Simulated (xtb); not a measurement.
**C2H11PSi2 (SMILES CC[SiH]([SiH3])P) at GFN-FF**

Aim: the energy change on altering one bond length of C2H11PSi2 at GFN-FF, from 2 runs. 

The results are computed with xtb 6.7.1.

13 further runs of the same task are left out: 13 set aside as unsound or not needed.

**1. Starting point**

The species is C2H11PSi2 (16 atoms), meant as a singlet with charge 0. As SMILES, `CC[SiH]([SiH3])P`. Geometry: relaxed at GFN2-xTB. This is one conformer, not always the lowest.

Bond lengths: C1–C2 1.523 Å, C2–Si3 1.916 Å, Si3–Si4 2.326 Å, Si3–P5 2.258 Å, C1–H6 1.088 Å, C1–H7 1.089 Å, C1–H8 1.090 Å, C2–H9 1.092 Å, C2–H10 1.091 Å, Si3–H11 1.482 Å, Si4–H12 1.464 Å, Si4–H13 1.463 Å, Si4–H14 1.464 Å, P5–H15 1.381 Å, P5–H16 1.382 Å. Some angles: C1–C2–Si3 113.0°, C2–Si3–Si4 111.7°, C2–Si3–P5 105.3°, Si4–Si3–P5 110.6°, C1–C2–H9 108.9°, C1–C2–H10 109.5°, Si3–C2–H9 109.3°, Si3–C2–H10 109.4°, C2–C1–H6 110.8°, C2–C1–H7 111.2°.

**2. Energy and forces at GFN-FF**

Input file input.xyz:

```xyz
16
C2H11PSi2
C      0.23181000     2.32155000     0.09373000
C      0.87580000     0.99572000    -0.28886000
Si    -0.05974000    -0.52160000     0.41301000
Si     0.66579000    -2.50519000    -0.56144000
P     -2.23624000    -0.15338000    -0.06373000
H      0.20909000     2.44274000     1.17451000
H      0.77839000     3.16156000    -0.33202000
H     -0.79249000     2.36087000    -0.27575000
H      0.91509000     0.92334000    -1.37756000
H      1.90904000     0.97838000     0.05999000
H      0.12569000    -0.48513000     1.88250000
H     -0.11079000    -3.66416000    -0.11598000
H      2.06340000    -2.77887000    -0.22483000
H      0.58452000    -2.48085000    -2.02344000
H     -2.47649000     0.67177000     1.01744000
H     -2.68290000    -1.26677000     0.62243000
```

Command:

```bash
$ xtb input.xyz --grad --gfnff > run.log
```

Output, shortened:

```text
* xtb version 6.7.1
[...]
         ::                     SUMMARY                     ::
         :::::::::::::::::::::::::::::::::::::::::::::::::::::
         :: total energy              -1.768233425025 Eh    ::
         :: gradient norm              0.026463612847 Eh/a0 ::
         ::.................................................::
         :: bond energy               -1.854105609880 Eh    ::
         :: angle energy               0.019663656315 Eh    ::
         :: torsion energy             0.000005397878 Eh    ::
         :: repulsion energy           0.079443986375 Eh    ::
         :: electrostat energy        -0.002591429783 Eh    ::
         :: dispersion energy         -0.010303017002 Eh    ::
         :: HB energy                 -0.000000077734 Eh    ::
         :: XB energy                  0.000000000000 Eh    ::
         :: bonded atm energy         -0.000346331193 Eh    ::
         :: external energy            0.000000000000 Eh    ::
         :: add. restraining           0.000000000000 Eh    ::
         :: total charge               0.000000000000 e     ::
[...]
molecular dipole:
                 x           y           z       tot (Debye)
 q only:        0.063       0.014       0.034       0.185
           -------------------------------------------------
          | TOTAL ENERGY               -1.768233425025 Eh   |
          | GRADIENT NORM               0.026463612847 Eh/α |
           -------------------------------------------------
########################################################################
[WARNING] Runtime exception occurred
-1- gfnff_setup: Could not read topology file.
########################################################################
[...]
```

Standard error:

```text
normal termination of xtb
```

It took 0.031 s on 1 thread of Intel Xeon Platinum 8259CL at 2.50GHz (Skylake/Cascade Lake), shared host.

**3. The distorted shape**

Input file coord:

```
$coord
      0.444499489308      4.352732794501     -0.129308289530  c
      1.661464216306      1.847277206688     -0.852298607550  c
     -0.106450162326     -1.020042036729      0.474043467541  si
      1.264602832873     -4.768483880275     -1.367400154601  si
     -4.219439072574     -0.324207083119     -0.426864565113  p
      0.395122835398      4.616109593668      2.219502230634  h
      1.477385994506      5.940121636448     -0.933859187089  h
     -1.491146980146      4.427036825721     -0.827524298056  h
      1.735711555743      1.710498829788     -2.909643439430  h
      3.614004837314      1.814509355687     -0.193067648975  h
      0.243961752963     -0.951123724964      3.250977110417  h
     -0.202920680988     -6.958619766933     -0.525602755125  h
      3.905702961912     -5.285664126063     -0.731299443791  h
      1.111024790725     -4.722487946402     -4.130179748804  h
     -4.673445774016      1.235100428616      1.616250629048  h
     -5.063504143400     -2.428209253016      0.869789912560  h
$end
```

Command:

```bash
$ xtb --grad --gff --chrg 0 -u 0 -- coord > xtb.out 2> xtb.err
```

Output, shortened:

```text
* xtb version 6.7.1
[...]
         ::                     SUMMARY                     ::
         :::::::::::::::::::::::::::::::::::::::::::::::::::::
         :: total energy              -1.755660931605 Eh    ::
         :: gradient norm              0.114558405142 Eh/a0 ::
         ::.................................................::
         :: bond energy               -1.835390443941 Eh    ::
         :: angle energy               0.019654380891 Eh    ::
         :: torsion energy             0.000004969258 Eh    ::
         :: repulsion energy           0.073256139551 Eh    ::
         :: electrostat energy        -0.002535308345 Eh    ::
         :: dispersion energy         -0.010318080499 Eh    ::
         :: HB energy                 -0.000000077734 Eh    ::
         :: XB energy                  0.000000000000 Eh    ::
         :: bonded atm energy         -0.000332510786 Eh    ::
         :: external energy            0.000000000000 Eh    ::
         :: add. restraining           0.000000000000 Eh    ::
         :: total charge               0.000000000000 e     ::
[...]
molecular dipole:
                 x           y           z       tot (Debye)
 q only:        0.062       0.003       0.026       0.171
           -------------------------------------------------
          | TOTAL ENERGY               -1.755660931605 Eh   |
          | GRADIENT NORM               0.114558405142 Eh/α |
           -------------------------------------------------
########################################################################
[WARNING] Runtime exception occurred
-1- gfnff_setup: Could not read topology file.
########################################################################
[...]
```

Standard error:

```text
normal termination of xtb
```

Wall time 0.03 s (1 thread of Intel Xeon Platinum 8259CL at 2.50GHz (Skylake/Cascade Lake), shared host).

**4. Results**

Level: GFN-FF.

| quantity | value |
| --- | --- |
| first shape: steric energy (arbitrary zero) | -1.76823 Eh |
| first shape: dipole moment (from atomic charges) | 0.18 D |
| first shape: dispersion energy | -27.05 kJ/mol |
| first shape: largest force on an atom | 0.589 eV/Å |
| distorted shape: steric energy (arbitrary zero) | -1.75566 Eh |
| distorted shape: dipole moment (from atomic charges) | 0.17 D |
| distorted shape: dispersion energy | -27.09 kJ/mol |
| distorted shape: largest force on an atom | 4.174 eV/Å |
| energy change with the C1–H6 bond stretched from 1.088 to 1.251 Å | 0.342 eV |

With the C1–H6 bond stretched from 1.088 to 1.251 Å the energy rises by 0.34 eV (33.0 kJ/mol). The first shape isn't relaxed at this level, so the change isn't measured from a minimum. The largest force (first shape) is 0.59 eV/Å: the shape isn't a stationary point for this species at this level.
